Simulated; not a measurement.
**F on a two-dimensional sheet of MgO of the honeycomb type: a line through a two-coordinate scan**

Aim: follow the energy of F on a two-dimensional sheet of MgO of the honeycomb type (2 atoms of substrate and one adsorbate in a 1 × 1 cell) along one coordinate, position of F3 along the long diagonal of the hexagonal surface cell, from above Mg1, with the other held at height of F3 above the plane of Mg1 = 1.63 Å.

Computed with an electronic-structure code (DFT PBE+D3(BJ), scalar-relativistic, plane waves, PAW, unless a step's input says otherwise).

24 further runs of the same task are left out: 24 set aside as unsound or not needed.

### Step 1. The system as given

The structure is trigonal, space group P3m1 (No. 156). Conventional cell: a = 3.295 Å, b = 3.295 Å, c = 17.000 Å, α = 90.00°, β = 90.00°, γ = 120.00°. Around Mg (site symmetry 3m) lie 1 F at 1.63 Å and 3 O at 1.90 Å. O (site symmetry 3m) has 3 Mg at 1.90 Å as nearest neighbours. F (site symmetry 3m) is surrounded by 1 Mg at 1.63 Å.

Structure file:

```
Mg O F
1.0
     3.29452    0.00000    0.00000
    -1.64726    2.85314    0.00000
     0.00000    0.00000   17.00000
Mg O F
1 1 1
Cartesian
  0.0000 1.9021 4.0000
  1.6473 0.9510 4.0000
  0.0000 1.9021 5.6300
```

This is the geometry of the first run shown, built on a cell relaxed beforehand with the same method.

### Step 2. What is varied

Atoms count from 1 in the order of the input.

F is moved along a line over the surface and along the normal, above a rigid substrate.

- position of F3 along the long diagonal of the hexagonal surface cell, from above Mg1: 9 values from 0.00 to 5.07 Å, periodic
- height of F3 above the plane of Mg1: 8 values from 0.11 to 3.73 Å

Nothing else is relaxed. Points are written as (first, second).

### Step 3. Grid point (0.00 Å, 1.63 Å)

A dipole layer in the vacuum cancels the field that periodic copies would set up if the slab's two faces differ.

File input.yaml:

```yaml
crystal:
  lattice:
    - [3.2945171183, 0.0, 0.0]
    - [-1.6472585592, 2.8531355176, 0.0]
    - [0.0, 0.0, 17.0]
  atoms:
    - { symbol: Mg, position: [0.3333333333, 0.6666666667, 0.2352941176] }
    - { symbol: O, position: [0.6666666667, 0.3333333333, 0.2352941176] }
    - { symbol: F, position: [0.3333333333, 0.6666666667, 0.3311764706], spin: 1.0 }
basis:
  ecutwfc: 420
kpoints:
  mp_grid: { grid: [9, 9, 1] }
hamiltonian:
  xc: pbe
  pseudopotentials: { kind: paw, paw: { folder: soft_1 } }
  dispersion: d3bj
scf:
  occupations: { method: gaussian, width: 0.05 }
output:
  forces: true
  eigenvalues: true
  populations: true
magnetization:
  spin_polarized: true
efield:
  axis: 3
  dipole_correction: true
  ramp_width: 0.04
```

Run with:

```
> dft run input.yaml --threads 1 --pin off --max-ram 3072MiB --backend cpu --events-out ev --progress --plain --runs-dir out
```

The program printed, cut to the lines that bear on the results:

```text
Warning: RAYON_NUM_THREADS=1 ignored (pool sized by the plan → 1); use --threads N
[...]
Pseudopotentials: kind: paw
Pseudopotential: Mg, paw, valence charge 10, recommended cutoff 420 eV (normal), <dir>
Pseudopotential: O, paw, valence charge 6, recommended cutoff 420 eV (normal), <dir>
Pseudopotential: F, paw, valence charge 7, recommended cutoff 420 eV (normal), <dir>
Functional definition: PBE
[...]
Crystal: 3 atoms, lattice volume = 159.795 Å³
Basis set: ecut = 420 eV, 3165 PW (Γ), exchange–correlation on 48×48×240 points (8 copies of the dense FFT grid, shifted against one another)
Bands: 16, of which v1, the nominal top of the filled ones, is band 12 counted from 1 (11 counted from 0)
Symmetry: 6 space group operations
k-points: 12 of 81 (time reversal used)
[...]
Starting moments: Σ|m| = 1 μB on 1 of 3 sites
[...]
SCF iter   1: F=—  HF=-3300.471852 eV  |F-HF|=—  |Δ(HF+E_count)|=         —  Δρ=4.03e-2 (↑3.68e-2 ↓4.03e-2)  dr2=6.72e0  dr2_m=7.55e-1  M=0.863 μB ∫|m|=0.889 μB  β_m=0.30  ethr=3.10e-3  p=0.000 e·Å  D=1.87e-7 V/Å  ΔV_dip=-0.00 eV  dr2_dipole=3.39e-1  V_vac-E_F(+/−)=11.96/11.96 eV  [...]
spin=Collinear: LDOS preconditioning applied to the charge; magnetization (m = ρ↑ − ρ↓) channel mixes plain (no charge-response kernel on spin).
[...]
this state was not tested for a lower state beside it, because the mixer in use, unlike msr1, does not test its closes by its own steps (another_mixer; see scf.mixing.algorithm and scf.lower_state_search)
SCF converged after 23 iterations
Magnetization: 1.0000 μB (12.0000 up, 11.0000 down)
Absolute magnetization: 1.0391 μB (∫|ρ↑−ρ↓|, with the PAW one-centre terms)
Spin contamination: 0.0042 ħ² per cell (⟨S²⟩ above its minimum at these occupations)
Per-site moments (μB) at R_I (Å): [(-0.00133311800218479, 0.6723750004125), (0.45686081589908056, 0.784612267346944), (0.37903128237145467, 0.6723750004125)]
Free energy (F): -3298.482902 eV
[...]
E sigma→0 (E₀):  -3298.481166 eV
Entropy (-TS):   -0.003472 eV (-1.157 meV/atom)
Fermi energy:    -5.354616 eV
Dipole field:    D = -0.390720 V/Å  (p = -0.345038 e·Å, saw-weighted, corrected)
Work function:   Φ+ = 10.7651 eV   Φ− = 4.1228 eV
Levels:          The Fermi level and band energies are counted from a zero that moves with the ramp; work functions are not
[...]
--- Forces (eV/Å), atoms counted from 1 ---
  atom   1  Mg    -0.00000000     0.00000000    -3.08333290
  atom   2  O     -0.00000000    -0.00000000    -2.50689670
  atom   3  F      0.00000000     0.00000000     5.59011233
[...]
--- Band table (eV; the first three rows and the last of 24) ---
  k-point 0 ↑: bands = ["-76.7934", "-43.6736", "-43.5108", "-43.5108", "-25.6693", "-22.0570", "-7.9261", "-7.0255", "-7.0255", "-6.6923", "-6.2355", "-6.2355", "-2.3713", "-0.4413", "1.5333", "3.7451"]
[...]
--- Löwdin populations: 3 sites ---
  site symbol       q [e]    m [muB]
     0     Mg      8.3775    -0.0048
     1      O      7.0496     0.5659
     2      F      7.4525     0.4496
  spilling = 0.005236 (of n_electrons = 23.000000)
```

Wall time 12 s (1 thread of Arm Neoverse V1, shared host); peak memory 0.38 GiB.

From the log: work function 10.77 eV (top face), 4.12 eV (bottom face); dipole along +c -0.345 e·Å per cell.

### Step 4. The run at (0.63 Å, 1.63 Å)

input.yaml: that of step 3 with these lines changed.

```diff
@@ -8,3 +8,3 @@
     - { symbol: O, position: [0.6666666667, 0.3333333333, 0.2352941176] }
-    - { symbol: F, position: [0.3333333333, 0.6666666667, 0.3311764706], spin: 1.0 }
+    - { symbol: F, position: [0.4444444444, 0.5555555556, 0.3311764706], spin: 1.0 }
 basis:
```

Run with:

```
> dft run input.yaml --threads 1 --pin off --max-ram 3072MiB --backend cpu --events-out ev --progress --plain --runs-dir out
```

The program printed, cut to the lines that bear on the results:

```text
Warning: RAYON_NUM_THREADS=1 ignored (pool sized by the plan → 1); use --threads N
[...]
[... 5 set-up lines as earlier in the session ...]
[...]
Crystal: 3 atoms, lattice volume = 159.795 Å³
Basis set: ecut = 420 eV, 3165 PW (Γ), exchange–correlation on 48×48×240 points (8 copies of the dense FFT grid, shifted against one another)
Bands: 16, of which v1, the nominal top of the filled ones, is band 12 counted from 1 (11 counted from 0)
Symmetry: 2 space group operations
k-points: 25 of 81 (time reversal used)
[...]
Starting moments: Σ|m| = 1 μB on 1 of 3 sites
[...]
Free energy (F): -3299.232854 eV
[...]
E sigma→0 (E₀):  -3299.232854 eV
Fermi energy:    -4.812496 eV
Dipole field:    D = -0.344883 V/Å  (p = -0.304560 e·Å, saw-weighted, corrected)
Work function:   Φ+ = 9.8442 eV   Φ− = 3.9812 eV
Levels:          The Fermi level and band energies are counted from a zero that moves with the ramp; work functions are not
[...]
--- Forces (eV/Å), atoms counted from 1 ---
  atom   1  Mg    -0.89605486     0.51733752    -0.01053539
  atom   2  O     -0.07060267     0.04076247    -2.29659051
  atom   3  F      0.96668945    -0.55811841     2.30712150
[...]
--- Band table (eV; the first three rows and the last of 50) ---
  k-point 0 ↑: bands = ["-76.8995", "-43.7329", "-43.6307", "-43.6198", "-25.8362", "-21.6858", "-8.5837", "-6.7279", "-6.6255", "-6.5859", "-5.9728", "-5.7764", "-1.9846", "-0.1131", "1.7635", "3.7296"]
[...]
--- Löwdin populations: 3 sites ---
  site symbol       q [e]    m [muB]
     0     Mg      8.3770    -0.0015
     1      O      7.0838     0.5154
     2      F      7.4179     0.4875
  spilling = 0.005275 (of n_electrons = 23.000000)
```

Wall time 20 s (1 thread of Arm Neoverse V1, shared host); peak memory 0.45 GiB.

From the log: gap on the mesh 1.15 eV; ionisation potential 10.42 eV (top face), 4.56 eV (bottom face); electron affinity 9.27 eV (top face), 3.41 eV (bottom face); dipole along +c -0.305 e·Å per cell.

### Step 5. The run at (1.27 Å, 1.63 Å)

input.yaml: that of step 4 with these lines changed.

```diff
@@ -8,3 +8,3 @@
     - { symbol: O, position: [0.6666666667, 0.3333333333, 0.2352941176] }
-    - { symbol: F, position: [0.4444444444, 0.5555555556, 0.3311764706], spin: 1.0 }
+    - { symbol: F, position: [0.5555555556, 0.4444444444, 0.3311764706], spin: 1.0 }
 basis:
```

Run with:

```
> dft run input.yaml --threads 1 --pin off --max-ram 3072MiB --backend cpu --events-out ev --progress --plain --runs-dir out
```

The program printed:

```text
[... 49 lines left out ...]
SCF 1 converged in 17 iterations: F = -3299.082311 eV  dr2 = 4.21e-10
this state was not tested for a lower state beside it, because the mixer in use, unlike msr1, does not test its closes by its own steps (another_mixer; see scf.mixing.algorithm and scf.lower_state_search)
SCF converged after 17 iterations
Magnetization: 1.0000 μB (12.0000 up, 11.0000 down)
Absolute magnetization: 1.0626 μB (∫|ρ↑−ρ↓|, with the PAW one-centre terms)
Spin contamination: 0.0019 ħ² per cell (⟨S²⟩ above its minimum at these occupations)
Per-site moments (μB) at R_I (Å): [(0.00023424096431162053, 0.7846122672637699), (0.34953100293070205, 0.7214499043654586), (0.4559011385831651, 0.7214499043654586)]
Free energy (F): -3299.082311 eV
Harris-Foulkes:  -3299.082311 eV  (|F-HF|=2.62e-8)
Internal energy: -3299.082311 eV  (E = F + TS)
E sigma→0 (E₀):  -3299.082311 eV
Fermi energy:    -3.378659 eV
Dipole field:    D = -0.298223 V/Å  (p = -0.263355 e·Å, saw-weighted, corrected)
Work function:   Φ+ = 8.1145 eV   Φ− = 3.0447 eV
Levels:          The Fermi level and band energies are counted from a zero that moves with the ramp; work functions are not
--- Per-component energies (eV) ---
  E_band       = -587.291864
  E_kinetic    = 437.361071
  E_local      = -12528.909697  (includes V_loc(G=0)·N_el)
  E_nonlocal   = 335.180077
  E_hartree    = 5776.490858
  E_xc         = -175.474247
  E_vxc        = -224.665069  (∫ρ·V_xc dr)
  E_paw        = -667.275749  (= ΣΔE_a)
  E_vpaw       = -157.132546  (= ΣTr[D̂ρ^β])
  E_aug_tail   = 0.001278  (compensation charges beyond the density's cutoff)
  E_efield     = 0.039269  (sawtooth field / dipole correction)
  E_vefield    = -2.108924  (∫n·V_field dr)
  E_ewald      = 3523.733446
  E_disp       = -0.228617  (pairwise vdW)
  E_smearing   = -0.000000  (= −TS)
  E_closure    = 0.000000  (closes the sum)
  Σ components = -3299.082311   (vs F -3299.082311, Δ=0.00e0)
--- Forces (eV/Å), atoms counted from 1 ---
  atom   1  Mg     0.00831281    -0.00479940     2.08145978
  atom   2  O      1.23593104    -0.71356512    -4.70821493
  atom   3  F     -1.24423767     0.71836095     2.62675421
  max |Σ_I F_I| component: 6.18e-6 eV/Å
--- Band table (eV; the first three rows and the last of 50) ---
  k-point 0 ↑: bands = ["-77.4403", "-44.2737", "-44.1591", "-44.1519", "-26.0584", "-21.4499", "-9.3230", "-7.1454", "-7.0963", "-5.8175", "-5.3728", "-4.3494", "-1.6109", "0.0715", "1.6983", "3.2891"]
  k-point 1 ↑: bands = ["-77.4401", "-44.2734", "-44.1611", "-44.1548", "-26.0411", "-21.4144", "-9.3075", "-7.3828", "-7.1475", "-5.8142", "-5.4601", "-4.2628", "-1.4053", "0.3307", "1.9948", "3.5091"]
  k-point 2 ↑: bands = ["-77.4396", "-44.2726", "-44.1692", "-44.1592", "-25.9971", "-21.3230", "-9.2720", "-7.9421", "-7.2095", "-5.8534", "-5.6345", "-4.0832", "-0.8249", "1.0446", "2.8104", "4.1420"]
  k-point 24 ↓: bands = ["-77.4384", "-44.2664", "-44.1948", "-44.1599", "-24.9621", "-20.4784", "-8.6719", "-7.7220", "-7.0330", "-5.8252", "-5.0309", "-2.1095", "1.6597", "3.2128", "3.8921", "5.1415"]
--- Löwdin populations: 3 sites ---
  site symbol       q [e]    m [muB]
     0     Mg      8.3777     0.0105
     1      O      7.0888     0.4751
     2      F      7.3926     0.4943
  spilling = 0.006129 (of n_electrons = 23.000000)
```

Wall time 25 s (1 thread of Arm Neoverse V1, shared host); peak memory 0.45 GiB.

This gives gap on the mesh 0.79 eV; ionisation potential 8.51 eV (top face), 3.44 eV (bottom face); electron affinity 7.72 eV (top face), 2.65 eV (bottom face); dipole along +c -0.263 e·Å per cell.

### Step 6. Grid point (2.54 Å, 1.63 Å)

input.yaml: that of step 5 with these lines changed.

```diff
@@ -8,3 +8,3 @@
     - { symbol: O, position: [0.6666666667, 0.3333333333, 0.2352941176] }
-    - { symbol: F, position: [0.5555555556, 0.4444444444, 0.3311764706], spin: 1.0 }
+    - { symbol: F, position: [0.7777777778, 0.2222222222, 0.3311764706], spin: 1.0 }
 basis:
```

Run with:

```
> dft run input.yaml --threads 1 --pin off --max-ram 3072MiB --backend cpu --events-out ev --progress --plain --runs-dir out
```

The program printed, cut to the lines that bear on the results:

```text
[...]
this state was not tested for a lower state beside it, because the mixer in use, unlike msr1, does not test its closes by its own steps (another_mixer; see scf.mixing.algorithm and scf.lower_state_search)
SCF converged after 17 iterations
Magnetization: 1.0000 μB (12.0000 up, 11.0000 down)
Absolute magnetization: 1.0648 μB (∫|ρ↑−ρ↓|, with the PAW one-centre terms)
Spin contamination: 0.0019 ħ² per cell (⟨S²⟩ above its minimum at these occupations)
Per-site moments (μB) at R_I (Å): [(0.0006782260990921698, 0.7846122672637699), (0.3462415342078967, 0.7214499043654586), (0.46085860953930524, 0.7214499043654586)]
Free energy (F): -3299.049858 eV
[...]
E sigma→0 (E₀):  -3299.049858 eV
Fermi energy:    -3.350123 eV
Dipole field:    D = -0.295545 V/Å  (p = -0.260991 e·Å, saw-weighted, corrected)
Work function:   Φ+ = 8.0705 eV   Φ− = 3.0462 eV
Levels:          The Fermi level and band energies are counted from a zero that moves with the ramp; work functions are not
[...]
--- Forces (eV/Å), atoms counted from 1 ---
  atom   1  Mg    -0.00836022     0.00482678     2.30997898
  atom   2  O     -1.20994122     0.69855989    -4.76740757
  atom   3  F      1.21829914    -0.70338534     2.45743558
[...]
--- Band table (eV; the first three rows and the last of 50) ---
  k-point 0 ↑: bands = ["-77.5533", "-44.3965", "-44.2638", "-44.2608", "-25.9904", "-21.4283", "-9.2978", "-7.1666", "-7.0109", "-5.5723", "-5.5022", "-4.3230", "-1.5862", "0.0903", "1.6909", "3.2516"]
[...]
--- Löwdin populations: 3 sites ---
  site symbol       q [e]    m [muB]
     0     Mg      8.3773     0.0110
     1      O      7.0928     0.4701
     2      F      7.3882     0.4995
  spilling = 0.006162 (of n_electrons = 23.000000)
```

Wall time 25 s (1 thread of Arm Neoverse V1, shared host); peak memory 0.45 GiB.

This gives gap on the mesh 0.79 eV; ionisation potential 8.46 eV (top face), 3.44 eV (bottom face); electron affinity 7.68 eV (top face), 2.66 eV (bottom face); dipole along +c -0.261 e·Å per cell.

(Continued in part 2 of 2.)
